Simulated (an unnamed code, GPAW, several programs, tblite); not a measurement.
# WS2 (bilayer, stacking AA'): methods side by side

A WS2 bilayer, stacking AA', relaxed with r2SCAN+rVV10 in the unnamed code, was computed with several methods. The sheet's in-plane cell has a = 3.170 Å, b = 3.170 Å (γ = 120.0°), and its outermost atoms lie 9.38 Å apart along the normal. W has 6 S at 2.41 Å; S has 3 W at 2.41 Å. The cell comes from a prototype generator: it can be a known phase or a hypothetical one. Spin polarisation is off.

```
W S
1.0
     3.16971    0.00000    0.00000
    -1.58486    2.74505    0.00000
     0.00000    0.00000   43.90014
W S
2 4
Direct
  0.33333 0.66667 0.24760
  0.66667 0.33333 0.39021
  0.66667 0.33333 0.28321
  0.66667 0.33333 0.21202
  0.33333 0.66667 0.42580
  0.33333 0.66667 0.35460
```
The sheet repeats along a and b alone.

Gaps and times are for a single point on this cell. Times are rough, from shared hosts (Arm Neoverse V2), and each method has its own mesh and cell size. GFN1-xTB (tblite), GFN2-xTB (tblite) treat a cluster of cells at its zone centre, which samples few k points: where these miss a band edge, the gap comes out too large for that reason alone. Gaps from k meshes are read at a limited set of points (mesh, symmetry points, PBE's band edges), so each method's own least gap may be somewhat smaller. xTB and the PM methods were fitted mostly to molecules, and can miss a solid's gap by electronvolts. GLLB-SC's gap includes the derivative discontinuity. d marks a direct gap, i an indirect one (no mark: not told apart), a dash a value that wasn't computed or didn't pass its checks.

```
                              method              kind  gap (eV)  atoms computed  processor time
                   GFN1-xTB (tblite)     tight binding      2.36              54
                   GFN2-xTB (tblite)     tight binding      1.46              54
light PBE (260 eV and a coarse mesh)  light plane-wave    1.45 i               6           3.6 s
                                 PBE         semilocal    1.46 i               6            16 s
                              r2SCAN         semilocal    1.55 i               6            41 s
                      GLLB-SC (GPAW)   model potential      2.01               6
```

Against r2SCAN (1.55 eV) and with closed or daggered gaps left aside, the nearest gap at the points sampled is that of PBE (-0.09 eV) and the farthest that of GFN1-xTB (tblite) (+0.81 eV). r2SCAN is only a yardstick of convenience: semilocal gaps usually lie below measured ones, which GLLB-SC and hybrids aim to mend.

Runs without a result: PM7 (MOPAC) (single point).

Spin-orbit coupling is left out, which matters wherever the heavy atoms make up the band edges.
